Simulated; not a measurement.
# CH₈SSi₃: geometry optimisation

The task: find the minimum of CH₈SSi₃ nearest to the start.

Computed with an electronic-structure code. Level: RKS BHLYP-D4/def2-SVP.

### Step 1. The system as given

SMILES `[SiH3][SiH]1C[SiH2]S1`, 13 atoms, charge 0, spin multiplicity 1.

Atoms are counted from 1 here; the program's logs count them from 0.

Bond lengths: Si1–Si2 2.350 Å, Si1–H6 1.505 Å, Si1–H7 1.508 Å, Si1–H8 1.507 Å, Si2–C3 1.909 Å, Si2–S5 2.197 Å, Si2–H9 1.508 Å, C3–Si4 1.905 Å, C3–H10 1.109 Å, C3–H11 1.108 Å, Si4–S5 2.184 Å, Si4–H12 1.506 Å, Si4–H13 1.505 Å. Angles: Si2–Si1–H6 110.3°, Si2–Si1–H7 111.7°, Si2–Si1–H8 108.3°, H6–Si1–H7 108.8°, H6–Si1–H8 109.0°, H7–Si1–H8 108.6°, Si1–Si2–C3 114.2°, Si1–Si2–S5 109.2°, Si1–Si2–H9 111.9°, C3–Si2–S5 94.6°, C3–Si2–H9 114.0°, S5–Si2–H9 111.7°, Si2–C3–Si4 92.2°, Si2–C3–H10 112.0°, Si2–C3–H11 115.5°, Si4–C3–H10 112.3°, Si4–C3–H11 115.3°, H10–C3–H11 108.9° and more.

As a file:

```
Si   -2.3629   -0.1632   -0.0013
Si   -0.2247    0.0660    0.9473
C     1.1517   -0.8667    0.0088
Si    1.8960    0.7556   -0.6576
S     0.5650    2.0619    0.4792
H    -3.2861    0.9013    0.5267
H    -2.9622   -1.5159    0.2920
H    -2.2371   -0.0063   -1.4946
H    -0.2384   -0.1933    2.4327
H     1.8417   -1.3935    0.6993
H     0.8025   -1.5799   -0.7645
H     1.7315    0.9253   -2.1449
H     3.3433    0.9739   -0.3084
```

### Step 2. Relaxation

File input.yaml:

```yaml
crystal:
  periodic: [false, false, false]
  atoms:
    - { symbol: Si, position_ang: [-2.362868, -0.163158, -0.001329] }
    - { symbol: Si, position_ang: [-0.224704, 0.066017, 0.947262] }
    - { symbol: C, position_ang: [1.151661, -0.866652, 0.008805] }
    - { symbol: Si, position_ang: [1.896005, 0.755596, -0.65764] }
    - { symbol: S, position_ang: [0.56502, 2.061948, 0.479192] }
    - { symbol: H, position_ang: [-3.286079, 0.901339, 0.526738] }
    - { symbol: H, position_ang: [-2.962194, -1.515924, 0.292038] }
    - { symbol: H, position_ang: [-2.237112, -0.006346, -1.494626] }
    - { symbol: H, position_ang: [-0.238393, -0.193321, 2.43266] }
    - { symbol: H, position_ang: [1.841732, -1.39347, 0.699323] }
    - { symbol: H, position_ang: [0.802506, -1.579873, -0.764452] }
    - { symbol: H, position_ang: [1.731507, 0.925297, -2.144902] }
    - { symbol: H, position_ang: [3.343319, 0.973947, -0.308368] }
basis:
  gaussian: { orbitals: def2-SVP }
hamiltonian:
  xc: { name: BHLYP }
  dispersion: d4
output:
  forces: true
relax:
  f_tol: 0.003
  max_steps: 120
```

On the command line:

```
$ dft run input.yaml --threads 1 --pin off --max-ram 2560MiB --backend cpu --events-out ev --progress --plain --runs-dir out
```

Log, shortened:

```text
Warning: RAYON_NUM_THREADS=1 ignored (pool sized by the plan → 1); use --threads N
[...]
Functional definition: BHLYP
[...]
1301 factors; integrals over basis functions are off by at most 5.1e-4 eV
[...]
mean field -35624.51000835 eV, -1309.1765956467 hartree, gradient 4.1e-5 eV, S^2 0.000000; 0 other end points of the search recorded, 0 dependent functions left out
[...]
reference -35624.51022183 eV, -1309.1766034920 hartree; 36, 36 occupied and 90, 90 virtual orbitals, 1301 factors
relax step   1: F+E_penalty+E_count = -35625.09099376 eV  Δ(F+E_penalty+E_count) = +0.000e0 eV  max|allowed force component| = 5.814e-1 eV/Å  Δτ_max = 0.0000 Å  (25 SCF iters, accepted)
[...]
relax step   4: F+E_penalty+E_count = -35625.14962609 eV  Δ(F+E_penalty+E_count) = -5.241e-4 eV  max|allowed force component| = 2.421e-2 eV/Å  Δτ_max = 0.0065 Å  (23 SCF iters, accepted)
[...]
relax step   7: F+E_penalty+E_count = -35625.14971870 eV  Δ(F+E_penalty+E_count) = -3.344e-5 eV  max|allowed force component| = 4.676e-2 eV/Å  Δτ_max = 0.0163 Å  (24 SCF iters, accepted)
[...]
relax step  10: F+E_penalty+E_count = -35625.14993513 eV  Δ(F+E_penalty+E_count) = -6.503e-5 eV  max|allowed force component| = 1.080e-2 eV/Å  Δτ_max = 0.0316 Å  (29 SCF iters, accepted)
[...]
relax step  13: F+E_penalty+E_count = -35625.14996890 eV  Δ(F+E_penalty+E_count) = -5.702e-6 eV  max|allowed force component| = 4.982e-3 eV/Å  Δτ_max = 0.0074 Å  (23 SCF iters, accepted)
[...]
mean field -35624.56629010 eV, -1309.1786639627 hartree, gradient 2.4e-5 eV, S^2 0.000000; 1 other end points of the search recorded, 0 dependent functions left out
[...]
reference -35624.56650267 eV, -1309.1786717746 hartree; 36, 36 occupied and 90, 90 virtual orbitals, 1301 factors
Total energy: -35625.15018627 eV, -1309.2001217512 hartree
Atom 0 at    -2.368740    -0.173315     0.014041 Å, force     0.000789    -0.001583    -0.000605 eV/Å
Atom 1 at    -0.230622     0.079218     0.926553 Å, force    -0.001092     0.000907     0.000183 eV/Å
Atom 2 at     1.133877    -0.844569    -0.007156 Å, force     0.000066    -0.000930    -0.000453 eV/Å
Atom 3 at     1.915537     0.748945    -0.649602 Å, force     0.000766     0.001188    -0.001097 eV/Å
Atom 4 at     0.553399     2.045492     0.420810 Å, force     0.001261    -0.000782    -0.000516 eV/Å
Atom 5 at    -3.283478     0.861590     0.551279 Å, force     0.000829     0.000194    -0.000047 eV/Å
Atom 6 at    -2.928586    -1.515332     0.314452 Å, force    -0.000635     0.000669    -0.000030 eV/Å
Atom 7 at    -2.265865    -0.018159    -1.457396 Å, force    -0.000254    -0.000304     0.000545 eV/Å
Atom 8 at    -0.219645    -0.161046     2.388650 Å, force     0.000468     0.000007    -0.000076 eV/Å
Atom 9 at     1.796267    -1.401155     0.661502 Å, force    -0.000687     0.000198    -0.000496 eV/Å
Atom 10 at     0.779767    -1.522691    -0.787588 Å, force     0.000447     0.000480     0.000639 eV/Å
Atom 11 at     1.814677     0.914793    -2.116005 Å, force     0.000020     0.000073     0.002113 eV/Å
Atom 12 at     3.323812     0.951628    -0.244839 Å, force    -0.001978    -0.000117    -0.000164 eV/Å
Dipole moment:     0.098882    -0.437899    -0.045541 e Å
```

Wall time 100 s (1 thread of Arm Neoverse V2, shared host); peak memory 0.32 GiB.

Relaxation path:

```tsv
step	energy from step 1 (eV)	largest force component (eV/Å)
1	0.0000	0.5814
2	-0.0512	0.2424
3	-0.0581	0.0947
4	-0.0586	0.0242
5	-0.0587	0.0078
6	-0.0587	0.0049
7	-0.0587	0.0468
8	-0.0588	0.0191
9	-0.0589	0.0030
10	-0.0589	0.0108
11	-0.0589	0.0235
12	-0.0590	0.0049
13	-0.0590	0.0050
14	-0.0590	0.0021
```

Bonds that changed most:

```tsv
bond	before (Å)	after (Å)	change (Å)
Si4–H12	1.506	1.479	-0.027
Si2–H9	1.508	1.482	-0.026
Si4–H13	1.505	1.479	-0.026
Si1–H8	1.507	1.483	-0.024
Si1–H7	1.508	1.485	-0.024
Si1–H6	1.505	1.482	-0.023
Si2–S5	2.197	2.176	-0.021
Si4–S5	2.184	2.164	-0.020
```

### Step 3. Results

```
             quantity      value
        energy gained  0.0590 eV
root mean square move    0.053 Å
        dipole moment     2.17 D
```

**Reading.** Bond lengths: Si1–Si2 2.338 Å, Si1–H6 1.482 Å, Si1–H7 1.485 Å, Si1–H8 1.483 Å, Si2–C3 1.894 Å, Si2–S5 2.176 Å, Si2–H9 1.482 Å, C3–Si4 1.888 Å, C3–H10 1.093 Å, C3–H11 1.093 Å, Si4–S5 2.164 Å, Si4–H12 1.479 Å, Si4–H13 1.479 Å. Angles: Si2–Si1–H6 110.3°, Si2–Si1–H7 111.3°, Si2–Si1–H8 108.2°, H6–Si1–H7 109.0°, H6–Si1–H8 109.2°, H7–Si1–H8 108.7°, Si1–Si2–C3 114.4°, Si1–Si2–S5 109.7°, Si1–Si2–H9 112.0°, C3–Si2–S5 93.8°, C3–Si2–H9 113.7°, S5–Si2–H9 111.9°, Si2–C3–Si4 93.1°, Si2–C3–H10 112.5°, Si2–C3–H11 114.9°, Si4–C3–H10 112.8°, Si4–C3–H11 114.5°, H10–C3–H11 108.5° and more. No frequencies were computed here.
